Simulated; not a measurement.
# K3Si2: one candidate structure, part 2 of 3

Aim: relax K3Si2 from this start, anti-tetradymite type (R-3m, No. 166), and see where it ends.

DFT PBE, scalar-relativistic, plane waves, PAW. Earlier steps stand in the parts before.

## Step 3: Coarse relaxation

Contents of input.yaml:

```yaml
crystal:
  lattice:
    - [2.066462685, 1.1930727874, 9.5791027695]
    - [-2.066462685, 1.1930727874, 9.5791027695]
    - [0.0, -2.3861455748, 9.5791027695]
  atoms:
    - { symbol: K, position: [0.0, 0.0, 0.0] }
    - { symbol: K, position: [0.2095, 0.2095, 0.2095] }
    - { symbol: K, position: [0.7905, 0.7905, 0.7905] }
    - { symbol: Si, position: [0.4, 0.4, 0.4] }
    - { symbol: Si, position: [0.6, 0.6, 0.6] }
basis:
  ecutwfc: 420
kpoints:
  mp_grid: { grid: [6, 6, 6] }
hamiltonian:
  xc: pbe
scf:
  occupations: { method: gaussian, width: 0.1 }
  lower_state_search: "off"
output:
  forces: true
  stress: true
  eigenvalues: true
relax:
  adjacent_minimum: "off"
  f_tol: 0.04
  max_steps: 70
  cell: { stress_tol: 0.4 }
```

On the command line:

```sh
$ dft run input.yaml --threads 1 --pin off --max-ram 2560MiB --backend cpu --events-out ev --progress --plain --runs-dir out
```

The program printed:

```text
Warning: RAYON_NUM_THREADS=1 ignored (pool sized by the plan → 1); use --threads N
basis.fft_grid_basis auto: the FFT boxes are laid along the combinations [[1, 0, -1], [0, 1, -1], [0, 0, 1]] of the cell's own vectors, 4.133, 4.133 and 9.872 Å long. The dense box has 30×30×72 points. Along the cell's own vectors, as sized, it would have 72×72×72, 5.76 times as many. Of the 12 symmetry operations that the crystal satisfies within crystal.symmetry.tolerance (time reversal apart; of a slab, those that keep its plane) the dense box along the cell's own vectors carries 12, and the one as laid loses 8 of those. basis.fft_grid_basis: typed keeps the cell's own vectors: state it where this run's energies or levels are differenced outside the engine with another run's, or held beside a run that keeps those vectors.
Engine: dft, aarch64-unknown-linux-gnu
Pseudopotentials: kind: paw
Pseudopotential: K, paw, valence charge 9, recommended cutoff 420 eV (normal), K.paw
Pseudopotential: Si, paw, valence charge 4, recommended cutoff 420 eV (normal), Si.paw
Functional definition: PBE
  parameter kappa = 0.804
  parameter beta = 0.06672455060314922
  exchange = pbe_x(kappa = kappa, mu = beta*pi^2/3)
  correlation = pbe_c(beta = beta)
Crystal: 5 atoms, lattice volume = 141.700 Å³
Basis set: ecut = 420 eV, 2757 PW (Γ), FFT grids on a1−a3, a2−a3, a3, exchange–correlation on 60×60×144 points (8 copies of the dense FFT grid, shifted against one another)
Bands: 23, of which v1, the nominal top of the filled ones, is band 18 counted from 1 (17 counted from 0)
Symmetry: 12 space group operations
Space group: R-3m (ITA 166), of the structure as read, at distance tolerance 5.2e-5 Å
k-points: 32 of 216
Non-local potential: K, projectors of the file, l = 0: 3, l = 1: 2, l = 2: 2
Non-local potential: Si, projectors of the file, l = 0: 2, l = 1: 2, l = 2: 2
PAW form: soft (Blöchl's): semilocal exchange-correlation on the pseudo side does not see the compensation charge
PAW one-centre angular grid: K, 110 points (default); XC on 64 Gauss nodes
PAW one-centre angular grid: Si, 110 points (default); XC on 64 Gauss nodes
Initial density: superposition of atomic densities (neutral atoms: chi_scale 0, normalization atom), corrected by the library's trained network
Initial wavefunctions: pseudopotential atomic-orbital guess
Functional: x = pbe(κ = 0.804, μ = 0.2195149727645171), c = pbe(β = 0.06672455060314922)
SCF iter   1: F=—  HF=-5879.287199 eV  |F-HF|=—  |Δ(HF+E_count)|=         —  Δρ=4.12e-3  dr2=5.47e-2  ethr=1.77e-3  ⟨swp⟩=8.3  Hψ=3977  notcnv=0
preconditioner: auto → Kerker (q_TF=auto, 2.161 Å⁻¹)  [metal: Δε(μ)=0.009 eV  Ē_g=11.620 eV  σ=0.100 eV  W_gap=0.05  n_scr=30 (ndim 8)  ℏωp=16.8 eV  f_vac=0.000  D(μ)=8.85/eV (n_scr^D=94)]
SCF iter   2: F=—  HF=-5879.275001 eV  |F-HF|=—  |Δ(HF+E_count)|=   1.22e-2  Δρ=2.42e-3  dr2=2.27e-2  ethr=1.56e-4  ⟨swp⟩=1.0  Hψ=992  notcnv=0
SCF iter   3: F=—  HF=-5879.269989 eV  |F-HF|=—  |Δ(HF+E_count)|=   5.01e-3  Δρ=7.85e-4  dr2=2.57e-3  ethr=6.49e-5  ⟨swp⟩=2.0  Hψ=867  notcnv=0
SCF iter   4: F=—  HF=-5879.269932 eV  |F-HF|=—  |Δ(HF+E_count)|=   5.70e-5  Δρ=3.66e-4  dr2=8.34e-4  ethr=7.34e-6  ⟨swp⟩=2.1  Hψ=1177  notcnv=0
SCF iter   5: F=—  HF=-5879.269856 eV  |F-HF|=—  |Δ(HF+E_count)|=   7.60e-5  Δρ=1.59e-4  dr2=1.20e-4  ethr=2.38e-6  ⟨swp⟩=1.9  Hψ=996  notcnv=0
SCF iter   6: F=—  HF=-5879.269835 eV  |F-HF|=—  |Δ(HF+E_count)|=   2.03e-5  Δρ=3.47e-5  dr2=5.70e-6  ethr=3.43e-7  ⟨swp⟩=2.0  Hψ=1143  notcnv=0
SCF iter   7: F=—  HF=-5879.269839 eV  |F-HF|=—  |Δ(HF+E_count)|=   3.71e-6  Δρ=1.04e-5  dr2=2.99e-7  ethr=1.63e-8  ⟨swp⟩=2.0  Hψ=822  notcnv=0
SCF iter   8: F=-5879.269839 eV  HF=-5879.269839 eV  |F-HF|=6.00e-9  |Δ(HF+E_count)|=   3.42e-8  Δρ=3.82e-6  dr2=3.32e-8  ethr=2.86e-10  ⟨swp⟩=7.8  Hψ=3543  notcnv=0
SCF 1 converged in 8 iterations: F = -5879.269839 eV  dr2 = 3.32e-8
relax step   1: F+E_penalty+E_count = -5879.26983903 eV  Δ(F+E_penalty+E_count) = +0.000e0 eV  max|allowed force component| = 1.203e0 eV/Å  Δτ_max = 0.0000 Å  P = +9.892 GPa  Ω = 141.700 Å³  (8 SCF iters, dr2 threshold 1.00e-7 eV, accepted)
Crystal: 5 atoms, lattice volume = 159.399 Å³
Basis set: ecut = 420 eV, 3117 PW (Γ), FFT grids on a1−a3, a2−a3, a3, exchange–correlation on 60×60×144 points (8 copies of the dense FFT grid, shifted against one another)
Initial density: handed on by an earlier stage of this run
Initial wavefunctions: those handed on with the density
iter 1 solved again at ethr=2.73e-4 eV; its pass at ethr=3.10e-3 eV (dr2=9.54e-2 eV) is discarded
SCF iter   1: F=—  HF=-5880.260607 eV  |F-HF|=—  |Δ(HF+E_count)|=         —  Δρ=4.13e-3  dr2=9.51e-2  ethr=2.73e-4  ⟨swp⟩=1.0  Hψ=4730  notcnv=0
preconditioner: auto → Kerker (q_TF=auto, 2.119 Å⁻¹)  [metal: Δε(μ)=0.006 eV  Ē_g=11.613 eV  σ=0.100 eV  W_gap=0.03  n_scr=30 (ndim 8)  ℏωp=15.8 eV  f_vac=0.000  D(μ)=8.65/eV (n_scr^D=76)]
SCF iter   2: F=—  HF=-5880.249159 eV  |F-HF|=—  |Δ(HF+E_count)|=   1.14e-2  Δρ=2.24e-3  dr2=3.91e-2  ethr=2.72e-4  ⟨swp⟩=1.0  Hψ=736  notcnv=0
SCF iter   3: F=—  HF=-5880.242508 eV  |F-HF|=—  |Δ(HF+E_count)|=   6.65e-3  Δρ=5.19e-4  dr2=3.13e-3  ethr=1.12e-4  ⟨swp⟩=2.1  Hψ=887  notcnv=0
SCF iter   4: F=—  HF=-5880.242122 eV  |F-HF|=—  |Δ(HF+E_count)|=   3.86e-4  Δρ=1.97e-4  dr2=2.77e-4  ethr=8.95e-6  ⟨swp⟩=1.7  Hψ=823  notcnv=0
SCF iter   5: F=—  HF=-5880.242099 eV  |F-HF|=—  |Δ(HF+E_count)|=   2.30e-5  Δρ=7.02e-5  dr2=2.61e-5  ethr=7.90e-7  ⟨swp⟩=1.9  Hψ=843  notcnv=0
SCF iter   6: F=—  HF=-5880.242096 eV  |F-HF|=—  |Δ(HF+E_count)|=   2.45e-6  Δρ=1.91e-5  dr2=1.25e-6  ethr=7.46e-8  ⟨swp⟩=2.2  Hψ=1133  notcnv=0
SCF iter   7: F=-5880.242096 eV  HF=-5880.242096 eV  |F-HF|=2.45e-8  |Δ(HF+E_count)|=   4.54e-8  Δρ=6.00e-6  dr2=1.24e-7  ethr=1.43e-9  ⟨swp⟩=6.4  Hψ=3137  notcnv=0
SCF 2 converged in 7 iterations: F = -5880.242096 eV  dr2 = 1.24e-7
relax step   2: F+E_penalty+E_count = -5880.24209637 eV  Δ(F+E_penalty+E_count) = -9.723e-1 eV  max|allowed force component| = 3.216e-1 eV/Å  Δτ_max = 0.1193 Å  P = +4.641 GPa  Ω = 159.399 Å³  energy of the carried Pulay correction = -7.260e-4 eV  (7 SCF iters, dr2 threshold 5.00e-7 eV, accepted)
Crystal: 5 atoms, lattice volume = 173.514 Å³
Basis set: ecut = 420 eV, 3419 PW (Γ), FFT grids on a1−a3, a2−a3, a3, exchange–correlation on 60×60×144 points (8 copies of the dense FFT grid, shifted against one another)
iter 1 solved again at ethr=4.81e-5 eV; its pass at ethr=3.10e-3 eV (dr2=1.68e-2 eV) is discarded
SCF iter   1: F=—  HF=-5880.611713 eV  |F-HF|=—  |Δ(HF+E_count)|=         —  Δρ=2.29e-3  dr2=1.63e-2  ethr=4.81e-5  ⟨swp⟩=2.2  Hψ=4988  notcnv=0
preconditioner: auto → Kerker (q_TF=auto, 2.089 Å⁻¹)  [metal: Δε(μ)=0.017 eV  Ē_g=11.594 eV  σ=0.100 eV  W_gap=0.09  n_scr=30 (ndim 8)  ℏωp=15.2 eV  f_vac=0.000  D(μ)=8.59/eV (n_scr^D=76)]
SCF iter   2: F=—  HF=-5880.609783 eV  |F-HF|=—  |Δ(HF+E_count)|=   1.93e-3  Δρ=1.18e-3  dr2=5.71e-3  ethr=4.64e-5  ⟨swp⟩=1.0  Hψ=736  notcnv=0
SCF iter   3: F=—  HF=-5880.609002 eV  |F-HF|=—  |Δ(HF+E_count)|=   7.81e-4  Δρ=2.49e-4  dr2=8.24e-4  ethr=1.63e-5  ⟨swp⟩=1.0  Hψ=736  notcnv=0
SCF iter   4: F=—  HF=-5880.608902 eV  |F-HF|=—  |Δ(HF+E_count)|=   9.97e-5  Δρ=1.54e-4  dr2=9.17e-5  ethr=2.35e-6  ⟨swp⟩=1.7  Hψ=884  notcnv=0
SCF iter   5: F=—  HF=-5880.608861 eV  |F-HF|=—  |Δ(HF+E_count)|=   4.13e-5  Δρ=5.20e-5  dr2=2.24e-5  ethr=2.62e-7  ⟨swp⟩=2.4  Hψ=1305  notcnv=0
SCF iter   6: F=—  HF=-5880.608859 eV  |F-HF|=—  |Δ(HF+E_count)|=   2.29e-6  Δρ=1.88e-5  dr2=1.01e-6  ethr=6.41e-8  ⟨swp⟩=2.0  Hψ=846  notcnv=0
SCF iter   7: F=-5880.608859 eV  HF=-5880.608859 eV  |F-HF|=5.54e-8  |Δ(HF+E_count)|=   1.14e-7  Δρ=5.36e-6  dr2=1.33e-7  ethr=1.43e-9  ⟨swp⟩=6.0  Hψ=3092  notcnv=0
SCF 3 converged in 7 iterations: F = -5880.608859 eV  dr2 = 1.33e-7
relax step   3: F+E_penalty+E_count = -5880.60885856 eV  Δ(F+E_penalty+E_count) = -3.668e-1 eV  max|allowed force component| = 1.277e-1 eV/Å  Δτ_max = 0.0449 Å  P = +2.286 GPa  Ω = 173.514 Å³  energy of the carried Pulay correction = -1.247e-3 eV  (7 SCF iters, dr2 threshold 5.00e-7 eV, accepted)
[... from here on, the SCF cycles and remarks between the steps are left out ...]
relax step   4: F+E_penalty+E_count = -5880.78578565 eV  Δ(F+E_penalty+E_count) = -1.769e-1 eV  max|allowed force component| = 6.318e-2 eV/Å  Δτ_max = 0.0402 Å  P = +1.023 GPa  Ω = 184.818 Å³  energy of the carried Pulay correction = -1.632e-3 eV  (7 SCF iters, dr2 threshold 5.00e-7 eV, accepted)
relax step   5: F+E_penalty+E_count = -5880.88589363 eV  Δ(F+E_penalty+E_count) = -1.001e-1 eV  max|allowed force component| = 7.403e-2 eV/Å  Δτ_max = 0.0296 Å  P = +0.341 GPa  Ω = 192.817 Å³  energy of the carried Pulay correction = -1.889e-3 eV  (6 SCF iters, dr2 threshold 5.00e-7 eV, accepted)
relax step   6: F+E_penalty+E_count = -5880.96966742 eV  Δ(F+E_penalty+E_count) = -8.377e-2 eV  max|allowed force component| = 1.518e-1 eV/Å  Δτ_max = 0.0357 Å  P = -0.019 GPa  Ω = 194.391 Å³  energy of the carried Pulay correction = -1.939e-3 eV  (7 SCF iters, dr2 threshold 5.00e-7 eV, accepted)
relax step   7: F+E_penalty+E_count = -5881.05078983 eV  Δ(F+E_penalty+E_count) = -8.112e-2 eV  max|allowed force component| = 3.709e-2 eV/Å  Δτ_max = 0.0959 Å  P = -0.131 GPa  Ω = 195.424 Å³  energy of the carried Pulay correction = -1.971e-3 eV  (7 SCF iters, dr2 threshold 5.00e-7 eV, accepted)
relax step   8: F+E_penalty+E_count = -5881.10713720 eV  Δ(F+E_penalty+E_count) = -5.635e-2 eV  max|allowed force component| = 5.172e-2 eV/Å  Δτ_max = 0.0513 Å  P = -0.275 GPa  Ω = 191.808 Å³  energy of the carried Pulay correction = -1.858e-3 eV  (7 SCF iters, dr2 threshold 5.00e-7 eV, accepted)
relax step   9: F+E_penalty+E_count = -5881.13815809 eV  Δ(F+E_penalty+E_count) = -3.102e-2 eV  max|allowed force component| = 2.270e-2 eV/Å  Δτ_max = 0.0643 Å  P = -0.265 GPa  Ω = 185.127 Å³  energy of the carried Pulay correction = -1.642e-3 eV  (7 SCF iters, dr2 threshold 5.00e-7 eV, accepted)
relax step  10: F+E_penalty+E_count = -5881.14215756 eV  Δ(F+E_penalty+E_count) = -3.999e-3 eV  max|allowed force component| = 1.866e-2 eV/Å  Δτ_max = 0.0307 Å  P = -0.178 GPa  Ω = 180.742 Å³  energy of the carried Pulay correction = -1.496e-3 eV  (8 SCF iters, accepted)
relax step  11: F+E_penalty+E_count = -5881.32647941 eV  Δ(F+E_penalty+E_count) = -1.843e-1 eV  max|allowed force component| = 2.085e-2 eV/Å  Δτ_max = 0.0000 Å  P = +0.776 GPa  Ω = 180.742 Å³  stress off target by 2.26e0 GPa  SCF on the basis re-selected at this cell (its energy is not comparable with the rows above)  (7 SCF iters)
relax step  12: F+E_penalty+E_count = -5881.41185695 eV  Δ(F+E_penalty+E_count) = -8.538e-2 eV  max|allowed force component| = 2.735e-2 eV/Å  Δτ_max = 0.0521 Å  P = +0.655 GPa  Ω = 180.399 Å³  energy of the carried Pulay correction = -2.450e-5 eV  (7 SCF iters, dr2 threshold 5.00e-7 eV, accepted)
relax step  13: F+E_penalty+E_count = -5881.48751523 eV  Δ(F+E_penalty+E_count) = -7.566e-2 eV  max|allowed force component| = 9.708e-3 eV/Å  Δτ_max = 0.0127 Å  P = +0.282 GPa  Ω = 180.657 Å³  energy of the carried Pulay correction = -6.793e-5 eV  (7 SCF iters, dr2 threshold 5.00e-7 eV, accepted)
relax step  14: F+E_penalty+E_count = -5881.54957809 eV  Δ(F+E_penalty+E_count) = -6.206e-2 eV  max|allowed force component| = 2.019e-2 eV/Å  Δτ_max = 0.0221 Å  P = +0.159 GPa  Ω = 176.042 Å³  energy of the carried Pulay correction = +2.293e-5 eV  (7 SCF iters, dr2 threshold 5.00e-7 eV, accepted)
relax step  15: F+E_penalty+E_count = -5881.57606809 eV  Δ(F+E_penalty+E_count) = -2.649e-2 eV  max|allowed force component| = 5.177e-2 eV/Å  Δτ_max = 0.0045 Å  P = -0.014 GPa  Ω = 170.638 Å³  energy of the carried Pulay correction = +1.029e-4 eV  (7 SCF iters, dr2 threshold 5.00e-7 eV, accepted)
relax step  16: F+E_penalty+E_count = -5881.57589500 eV  Δ(F+E_penalty+E_count) = +1.731e-4 eV  max|allowed force component| = 5.523e-2 eV/Å  Δτ_max = 0.0216 Å  P = -0.012 GPa  Ω = 169.308 Å³  energy of the carried Pulay correction = +1.228e-4 eV  (7 SCF iters, dr2 threshold 1.68e-7 eV, rejected (line search))
relax step  17: F+E_penalty+E_count = -5881.57699811 eV  Δ(F+E_penalty+E_count) = -9.300e-4 eV  max|allowed force component| = 1.911e-3 eV/Å  Δτ_max = 0.0108 Å  P = -0.001 GPa  Ω = 169.796 Å³  energy of the carried Pulay correction = +1.167e-4 eV  (8 SCF iters, accepted)
Basis set: ecut = 420 eV, 3243 PW (Γ), FFT grids on a1−a3, a2−a3, a3, exchange–correlation on 48×48×216 points (8 copies of the dense FFT grid, shifted against one another)
iter 1 solved again at ethr=3.53e-6 eV; its pass at ethr=3.10e-3 eV (dr2=1.24e-3 eV) is discarded
SCF iter   1: F=—  HF=-5881.579283 eV  |F-HF|=—  |Δ(HF+E_count)|=         —  Δρ=1.05e-4  dr2=2.30e-6  ethr=3.53e-6  ⟨swp⟩=2.7  Hψ=5421  notcnv=0
eigensolver tolerance schedule: the retry pair's looser diagonalisation over-reported the residual by 537.02 of it (diagonalisation noise at 1.58 of the residual, at the tolerance the schedule requests for it); recorded, not acted on — ethr = c·dr2/N_el stays at c = 1.0e-1
preconditioner: auto → Kerker (q_TF=auto, 2.097 Å⁻¹)  [metal: Δε(μ)=0.076 eV  Ē_g=4.754 eV  σ=0.100 eV  W_gap=0.41  n_scr=28 (ndim 8)  ℏωp=9.5 eV  f_vac=0.000  D(μ)=4.21/eV (n_scr^D=28)]
SCF iter   2: F=—  HF=-5881.579313 eV  |F-HF|=—  |Δ(HF+E_count)|=   2.95e-5  Δρ=5.58e-5  dr2=6.31e-7  ethr=6.57e-9  ⟨swp⟩=2.0  Hψ=1101  notcnv=0
SCF iter   3: F=—  HF=-5881.579323 eV  |F-HF|=—  |Δ(HF+E_count)|=   1.04e-5  Δρ=2.29e-6  dr2=1.18e-8  ethr=1.80e-9  ⟨swp⟩=2.0  Hψ=1210  notcnv=0
SCF iter   4: F=-5881.579323 eV  HF=-5881.579323 eV  |F-HF|=7.26e-10  |Δ(HF+E_count)|=   1.42e-8  Δρ=6.34e-7  dr2=1.58e-9  ethr=9.14e-12  ⟨swp⟩=6.0  Hψ=2826  notcnv=0
SCF 18 converged in 4 iterations: F = -5881.579323 eV  dr2 = 1.58e-9
relax step  18: F+E_penalty+E_count = -5881.57932340 eV  Δ(F+E_penalty+E_count) = -2.325e-3 eV  max|allowed force component| = 1.843e-3 eV/Å  Δτ_max = 0.0000 Å  P = +0.020 GPa  Ω = 169.796 Å³  stress off target by 4.79e-2 GPa  SCF on the basis re-selected at this cell (its energy is not comparable with the rows above)  (4 SCF iters)
basis re-selected at this cell: Δ(F+E_penalty+E_count) = -2.325e-3 eV, ΔP = +0.021 GPa vs the last step (what re-selecting the basis moved, of the pressure what is left beyond the Pulay correction that the steps carried, after the strain that the cell walked since its last selection, with what the two solves' SCF thresholds leave and, on support functions, any second-order correction that the steps lacked; it is no measure of the basis error at this ecutwfc). The dense FFT grid was sized anew with the basis: this SCF ran on 24×24×108 points, the steps before it on 27×27×96, so part of this shift can come from that change (see relax.cell in the input reference). This SCF's stress stands 4.79e-2 GPa from its target on what of the cell is left free (relax.cell.stress_tol is 4.00e-1 GPa) and its largest allowed force component is 1.84e-3 eV/Å (relax.f_tol is 4.00e-2 eV/Å): within both
SCF converged after 4 iterations
Free energy (F): -5881.579323 eV
Harris-Foulkes:  -5881.579323 eV  (|F-HF|=7.26e-10)
Internal energy: -5881.558281 eV  (E = F + TS)
E sigma→0 (E₀):  -5881.568802 eV
Entropy (-TS):   -0.021042 eV (-4.208 meV/atom)
Fermi energy:    4.414867 eV
--- Per-component energies (eV) ---
  E_band       = -334.148713
  E_kinetic    = 833.576030
  E_local      = -1994.209240  (includes V_loc(G=0)·N_el)
  E_nonlocal   = 90.590223
  E_hartree    = 703.842718
  E_xc         = -510.941276
  E_vxc        = -581.444549  (∫ρ·V_xc dr)
  E_paw        = -3369.557000  (= ΣΔE_a)
  E_vpaw       = -90.347120  (= ΣTr[D̂ρ^β])
  E_aug_tail   = 0.000006  (compensation charges beyond the density's cutoff)
  E_ewald      = -1634.859741
  E_smearing   = -0.021042  (= −TS)
  E_closure    = -0.000000  (closes the sum)
  Σ components = -5881.579323   (vs F -5881.579323, Δ=0.00e0)
--- Forces (eV/Å), atoms counted from 1 ---
  atom   1  K      0.00000000     0.00000000    -0.00000000
  atom   2  K      0.00000000     0.00000000    -0.00092510
  atom   3  K      0.00000000    -0.00000000     0.00092510
  atom   4  Si    -0.00000000    -0.00000000     0.00184292
  atom   5  Si     0.00000000     0.00000000    -0.00184292
  max |Σ_I F_I| component: 1.73e-18 eV/Å
--- Stress (GPa, compression-positive) ---
        0.006283      -0.000000       0.000000
       -0.000000       0.006283      -0.000000
        0.000000      -0.000000       0.047878
  P = ⅓ Tr σ = 0.0201 GPa (0.201 kbar)
--- Band table (eV; the first three rows and the last of 32) ---
  k-point 0: bands = ["-27.2232", "-27.2217", "-26.4894", "-10.6987", "-10.6596", "-10.4754", "-10.4754", "-10.4743", "-10.4743", "-9.9498", "-9.7544", "-9.7544", "-3.4643", "-3.3094", "1.9060", "2.7486", "3.2439", "5.4429", "5.9933", "7.4459", "8.0596", "8.0596", "8.1678"]
  k-point 1: bands = ["-27.2034", "-27.2021", "-26.4697", "-10.6644", "-10.6442", "-10.6385", "-10.6244", "-10.5103", "-10.5087", "-9.9192", "-9.9141", "-9.7890", "-3.1090", "-2.9858", "2.3910", "3.0788", "3.6117", "5.8201", "6.1900", "6.2238", "6.5237", "7.5891", "7.6470"]
  k-point 2: bands = ["-27.1634", "-27.1626", "-26.4298", "-10.9498", "-10.9470", "-10.5936", "-10.5788", "-10.5764", "-10.5720", "-10.2300", "-9.8572", "-9.8430", "-2.1620", "-2.1089", "3.4463", "3.5234", "3.5850", "3.8179", "4.6543", "6.5621", "6.8475", "6.9327", "7.4353"]
  k-point 31: bands = ["-27.2232", "-27.2217", "-26.4894", "-10.6989", "-10.6593", "-10.4754", "-10.4754", "-10.4743", "-10.4743", "-9.9498", "-9.7544", "-9.7544", "-3.4605", "-3.3137", "2.1542", "2.2272", "3.7520", "4.8232", "6.8292", "6.9582", "8.0614", "8.0614", "8.1656"]
--- Relaxed structure (16 steps of the walk, 15 accepted, 2 SCFs on fresh bases) ---
  F+E_penalty+E_count = -5881.57932340 eV   max|allowed force component| = 1.843e-3 eV/Å   (the final SCF, on the basis selected at the relaxed cell)
  cell:  # Å, volume = 169.7956 Å³
    - [1.7933454330367777, 1.03538846851377, 15.240800654058908]
    - [-1.7933454330367777, 1.03538846851377, 15.240800654058908]
    - [3.4867211862402665e-32, -2.07077693702754, 15.240800654058908]
  atoms:
    - { symbol: K, position: [2.2334996695621987e-19, 2.233499669562201e-19, 2.2334996695622026e-19] }
    - { symbol: K, position: [0.21425780228788716, 0.21425780228788716, 0.21425780228788716] }
    - { symbol: K, position: [0.7857421977121131, 0.7857421977121131, 0.7857421977121131] }
    - { symbol: Si, position: [0.3943036511760891, 0.3943036511760891, 0.3943036511760891] }
    - { symbol: Si, position: [0.6056963488239108, 0.6056963488239108, 0.6056963488239108] }
```

Wall time 2.5 min (1 thread of Arm Neoverse V1, shared host); peak memory 0.43 GiB.

Relaxation path:

| step | energy from step 1 (eV/cell) | largest force component (eV/Å) | pressure (GPa) | volume (Å³) |
| --- | --- | --- | --- | --- |
| 1 | 0.0000 | 1.2027 | 9.89 | 141.70 |
| 2 | -0.9723 | 0.3216 | 4.64 | 159.40 |
| 3 | -1.3390 | 0.1277 | 2.29 | 173.51 |
| 4 | -1.5159 | 0.0632 | 1.02 | 184.82 |
| 5 | -1.6161 | 0.0740 | 0.34 | 192.82 |
| 6 | -1.6998 | 0.1518 | -0.02 | 194.39 |
| 7 | -1.7810 | 0.0371 | -0.13 | 195.42 |
| 8 | -1.8373 | 0.0517 | -0.27 | 191.81 |
| 9 | -1.8683 | 0.0227 | -0.27 | 185.13 |
| 10 | -1.8723 | 0.0187 | -0.18 | 180.74 |
| 11 | -2.0566 | 0.0208 | 0.78 | 180.74 |
| 12 | -2.1420 | 0.0274 | 0.66 | 180.40 |
| 13 | -2.2177 | 0.0097 | 0.28 | 180.66 |
| 14 | -2.2797 | 0.0202 | 0.16 | 176.04 |
| 15 | -2.3062 | 0.0518 | -0.01 | 170.64 |
| 16 | -2.3061 | 0.0552 | -0.01 | 169.31 |
| 17 | -2.3072 | 0.0019 | 0.00 | 169.80 |
| 18 | -2.3095 | 0.0018 | 0.02 | 169.80 |

Step 1 is the start. Steps 11, 18 each repeat the geometry before them on a plane-wave basis chosen anew, so the energy can jump there without any move. Step 16 was tried and not accepted.

Lengths and angles in the start's conventional setting:

|  | before | after | change |
| --- | --- | --- | --- |
| a (Å) | 4.133 | 3.587 | -13.2 % |
| b (Å) | 4.133 | 3.587 | -13.2 % |
| c (Å) | 28.737 | 45.722 | +59.1 % |
| volume (Å³/atom) | 28.34 | 33.96 | +19.8 % |
| shortest distance (Å) | 2.897 | 3.368 | +16.3 % |
| space group (0.01 Å) | R-3m | R-3m | same |

Forces and stress were held to the start's 12 operations: a distortion of lower symmetry was not tested.

(Part 2 of 3 ends here.)
